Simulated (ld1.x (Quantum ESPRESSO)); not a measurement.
# Lutetium: generating and testing an RRKJ potential

Task: generate the file, and judge it by its errors in other configurations, its logarithmic derivatives, its ghosts and its cutoff.

Program: ld1.x (Quantum ESPRESSO) 7.5. Reference atom: PBEsol, scalar-relativistic, spherical and spin-unpolarised. All values are calculated.

**1. Settings**

The settings as typed:

```
element                        : lutetium (Lu, Z = 71)
type                           : norm-conserving RRKJ (Kleinman–Bylander form)
frozen core                    : [Kr] 4d10
valence charge                 : 25
reference configuration        : 4f14 5s2 5p6 5d1 6s2 6p0
partial waves                  : 5p (bound): rc 2.20 bohr; 5d (bound): rc 2.20 bohr; 4f (bound): rc 0.60 bohr; 5s (bound): rc 1.75 bohr
occupied shells without a wave : 6s
local potential                : the s channel
core correction                : a·sin(br)/r model core, default radius (core density twice the valence density)
```

The outer shells as boxes (Hund's rule for the drawing; the calculation is spin-unpolarised):

```
[Kr] core
4d [↑↓][↑↓][↑↓][↑↓][↑↓]
4f [↑↓][↑↓][↑↓][↑↓][↑↓][↑↓][↑↓]
5s [↑↓]
5p [↑↓][↑↓][↑↓]
5d [↑ ][  ][  ][  ][  ]
6s [↑↓]
6p [  ][  ][  ]
```

An earlier all-electron run gives the scale for the radii.

All-electron outer shells of the reference configuration (PBEsol, scalar-relativistic, ld1.x):

```
shell  level (eV)  outermost node (bohr)  outermost maximum (bohr)
   4p     -357.81                   0.25                      0.47
   4d     -191.76                   0.23                      0.48
   5s      -61.09                   0.57                      1.04
   5p      -31.68                   0.61                      1.19
   4f       -9.65                      –                      0.47
   6s       -4.67                   1.41                      3.04
   5d       -1.77                   0.68                      1.84
   6p       -1.32                   1.73                      4.26
```

**2. Generation**

Input file Lu.in:

```
 &input
   title='Lu', zed=71., rel=1, dft='PBESOL', iswitch=3,
   config='[Xe] 4f14 5d1 6s2 6p0',
   nld=4, rlderiv=2.40, eminld=-6.0, emaxld=5.0, deld=0.02
 /
 &inputp
   pseudotype=2, tm=.false., lloc=0,
   nlcc=.true.,
   file_pseudopw='Lu.UPF', file_wfcaegen='ae.wfc', file_wfcncgen='nc.wfc', file_beta='beta', file_chi='chi'
 /
4
5P  2  1   6.00   0.00  2.20  2.20  0.0
5D  3  2   1.00   0.00  2.20  2.20  0.0
4F  4  3  14.00   0.00  0.60  0.60  0.0
5S  1  0   2.00   0.00  1.75  1.75  0.0
 &test
   configts(1)='4f14 5s2 5p6 5d1 6s2 6p0'
 /
```

Command:

```sh
ld1.x < Lu.in > Lu.out
```

What the program wrote to Lu.out (without the banner and most projector matrices):

```text
     Program LD1 v.7.5
     --------------------------- All-electron run ----------------------------

     Lu
     scalar relativistic calculation

     atomic number is 71.00
     dft =PBESOL   lsd =0 sic =0 latt =0  beta=0.20 tr2=1.0E-14
     Exchange-correlation= PBESOL
                           (   1   4  10   8   0   0   0)
     mesh =1271 r(mesh) = 100.71756 a.u. xmin = -7.00 dx = 0.01250
     1 Ry =  13.60569312 eV, c = 137.03599908

     n l     nl                  e(Ry)          e(Ha)          e(eV)
     1 0     1S 1( 2.00)     -4646.7559     -2323.3779    -63222.3348
     2 0     2S 1( 2.00)      -791.0084      -395.5042    -10762.2176
     2 1     2P 1( 6.00)      -695.9169      -347.9585     -9468.4322
     3 0     3S 1( 2.00)      -179.2431       -89.6216     -2438.7273
     3 1     3P 1( 6.00)      -150.7136       -75.3568     -2050.5628
     4 0     4S 1( 2.00)       -35.6600       -17.8300      -485.1794
     4 1     4P 1( 6.00)       -26.2987       -13.1493      -357.8118
     3 2     3D 1(10.00)      -116.4633       -58.2317     -1584.5642
     5 0     5S 1( 2.00)        -4.4897        -2.2448       -61.0853
     5 1     5P 1( 6.00)        -2.3283        -1.1642       -31.6787
     4 2     4D 1(10.00)       -14.0943        -7.0472      -191.7629
     4 3     4F 1(14.00)        -0.7094        -0.3547        -9.6518
     5 2     5D 1( 1.00)        -0.1299        -0.0650        -1.7675
     6 0     6S 1( 2.00)        -0.3436        -0.1718        -4.6756
     6 1     6P 1( 0.00)        -0.0970        -0.0485        -1.3193

     final scf error:  1.9E-15 reached in  34 iterations

     Etot =  -29117.769752 Ry,  -14558.884876 Ha, -396167.439666 eV

     Ekin =   31818.618912 Ry,   15909.309456 Ha,  432914.364518 eV
     Encl =  -71767.991384 Ry,  -35883.995692 Ha, -976453.266828 eV
     Eh   =   11422.952952 Ry,    5711.476476 Ha,  155417.192423 eV
     Exc  =    -591.350232 Ry,    -295.675116 Ha,   -8045.729779 eV

     normalization and overlap integrals

     s(1S/1S) =  1.000000  <r> =   0.0193  <r2> =    0.0005  r(max) =   0.0121
     s(2S/2S) =  1.000000  <r> =   0.0818  <r2> =    0.0079  r(max) =   0.0689
     s(2P/2P) =  1.000000  <r> =   0.0729  <r2> =    0.0065  r(max) =   0.0564
     s(3S/3S) =  1.000000  <r> =   0.2127  <r2> =    0.0517  r(max) =   0.1969
     s(3P/3P) =  1.000000  <r> =   0.2124  <r2> =    0.0523  r(max) =   0.1920
     s(4S/4S) =  1.000000  <r> =   0.4780  <r2> =    0.2581  r(max) =   0.4437
     s(4P/4P) =  1.000000  <r> =   0.5080  <r2> =    0.2937  r(max) =   0.4664
     s(3D/3D) =  1.000000  <r> =   0.1925  <r2> =    0.0435  r(max) =   0.1572
     s(5S/5S) =  1.000000  <r> =   1.1709  <r2> =    1.5449  r(max) =   1.0380
     s(5P/5P) =  1.000000  <r> =   1.3946  <r2> =    2.2185  r(max) =   1.1910
     s(4D/4D) =  1.000000  <r> =   0.5477  <r2> =    0.3483  r(max) =   0.4782
     s(4F/4F) =  1.000000  <r> =   0.7247  <r2> =    0.7013  r(max) =   0.4664
     s(5D/5D) =  1.000000  <r> =   2.9076  <r2> =   10.8458  r(max) =   1.8447
     s(6S/6S) =  1.000000  <r> =   3.6304  <r2> =   15.0329  r(max) =   3.0414
     s(6P/6P) =  1.000000  <r> =   5.3330  <r2> =   33.1609  r(max) =   4.2623

     ------------------------ End of All-electron run ------------------------

     --------------------- Generating NC pseudopotential ---------------------

      Generating local pot.: lloc=0, matching radius rcloc =   1.7500

      Computing core charge for nlcc:

       r > 0.57 : true rho core
       r < 0.57 : rho core = a sin(br)/r    a= 101.87  b=   4.31

      Integrated core pseudo-charge :  22.61

      Wfc   5P  rcut= 2.197  Estimated cut-off energy=       38.12 Ry
      This function has    0 nodes for 0 < r <    2.197

      Wfc   5D  rcut= 2.197  Estimated cut-off energy=       47.81 Ry
      This function has    0 nodes for 0 < r <    2.197

      Wfc   4F  rcut= 0.599  Estimated cut-off energy=      817.24 Ry
      This function has    0 nodes for 0 < r <    0.599

     ------------------- End of pseudopotential generation -------------------

     [... the all-electron block is printed once more ...]


     Computing logarithmic derivative in   2.41353
     Message from routine compute phi:
     negative determinant

      ld=  -0.775173 f2ae -2.225295 faenor  0.605968

       Warning: n=4, l=3 expected 0 nodes, found 1
       Setting wfc to zero for this iteration
       (This warning will only be printed once per wavefunction)

     Computing logarithmic derivative in   2.41353
     Computing the partial wave expansion
       no projector for channel:   0
     R is outside the sphere for l=    1 j= 0.00
     R is outside the sphere for l=    2 j= 0.00
     R is outside the sphere for l=    3 j= 0.00

     ---------------------- Testing the pseudopotential ----------------------

     Lu
     scalar relativistic calculation

     atomic number is 71.00   valence charge is 25.00
     dft =PBESOL   lsd =0 sic =0 latt =0  beta=0.20 tr2=1.0E-14
     mesh =1271 r(mesh) = 100.71756 xmin = -7.00 dx = 0.01250

     n l     nl             e AE (Ry)        e PS (Ry)    De AE-PS (Ry)
     4 3     4F   1(14.00)       -0.70939       -0.70939        0.00000
     1 0     5S   1( 2.00)       -4.48969       -4.48969       -0.00000
     2 1     5P   1( 6.00)       -2.32834       -2.32834       -0.00000
     3 2     5D   1( 1.00)       -0.12991       -0.12991       -0.00000
     2 0     6S   1( 2.00)       -0.34365       -0.39994        0.05629  !
     3 1     6P   1( 0.00)       -0.09697       -0.09845        0.00148

     eps = 2.9E-15  iter = 21

     Etot =  -29117.769752 Ry,  -14558.884876 Ha, -396167.439666 eV
     Etotps =  -634.322887 Ry,    -317.161443 Ha,   -8630.402541 eV

     Ekin =     763.048005 Ry,     381.524003 Ha,   10381.796999 eV
     Encl =   -1113.891806 Ry,    -556.945903 Ha,  -15155.270088 eV
     Ehrt =     533.737750 Ry,     266.868875 Ha,    7261.872029 eV
     Ecxc =    -145.933967 Ry,     -72.966984 Ha,   -1985.532777 eV
     (Ecc =     -74.811317 Ry,     -37.405659 Ha,   -1017.859824 eV)
     Epseu=    -671.282868 Ry,    -335.641434 Ha,   -9133.268705 eV

     ---------------------- End of pseudopotential test ----------------------
```

Run time: 3.3 s. Hardware: 1 thread, shared host. This counts the later configuration tests of the new file too.

All-electron and pseudo partial waves u(r) = r·R(r), from the program's wave files:

| r (bohr) | 5p AE | 5p PS |
| --- | --- | --- |
| 0.110 | 0.1946 | 0.0206 |
| 0.220 | 0.1217 | 0.0805 |
| 0.330 | -0.3918 | 0.1737 |
| 0.440 | -0.4650 | 0.2912 |
| 0.550 | -0.1974 | 0.4218 |
| 0.660 | 0.1680 | 0.5540 |
| 0.770 | 0.4942 | 0.6766 |
| 0.880 | 0.7336 | 0.7801 |
| 0.990 | 0.8832 | 0.8579 |
| 1.100 | 0.9575 | 0.9061 |
| 1.210 | 0.9747 | 0.9243 |
| 1.320 | 0.9519 | 0.9144 |
| 1.430 | 0.9029 | 0.8805 |
| 1.540 | 0.8384 | 0.8282 |
| 1.650 | 0.7662 | 0.7636 |
| 1.760 | 0.6915 | 0.6923 |
| 1.870 | 0.6181 | 0.6194 |
| 1.980 | 0.5483 | 0.5490 |
| 2.090 | 0.4833 | 0.4834 |
| 2.200 | 0.4240 | 0.4240 |
| 2.310 | 0.3703 | 0.3703 |
| 2.420 | 0.3225 | 0.3225 |
| 2.530 | 0.2800 | 0.2800 |
| 2.640 | 0.2426 | 0.2426 |
| 2.750 | 0.2098 | 0.2098 |
| 2.860 | 0.1811 | 0.1811 |

[end of part 1 of 2]
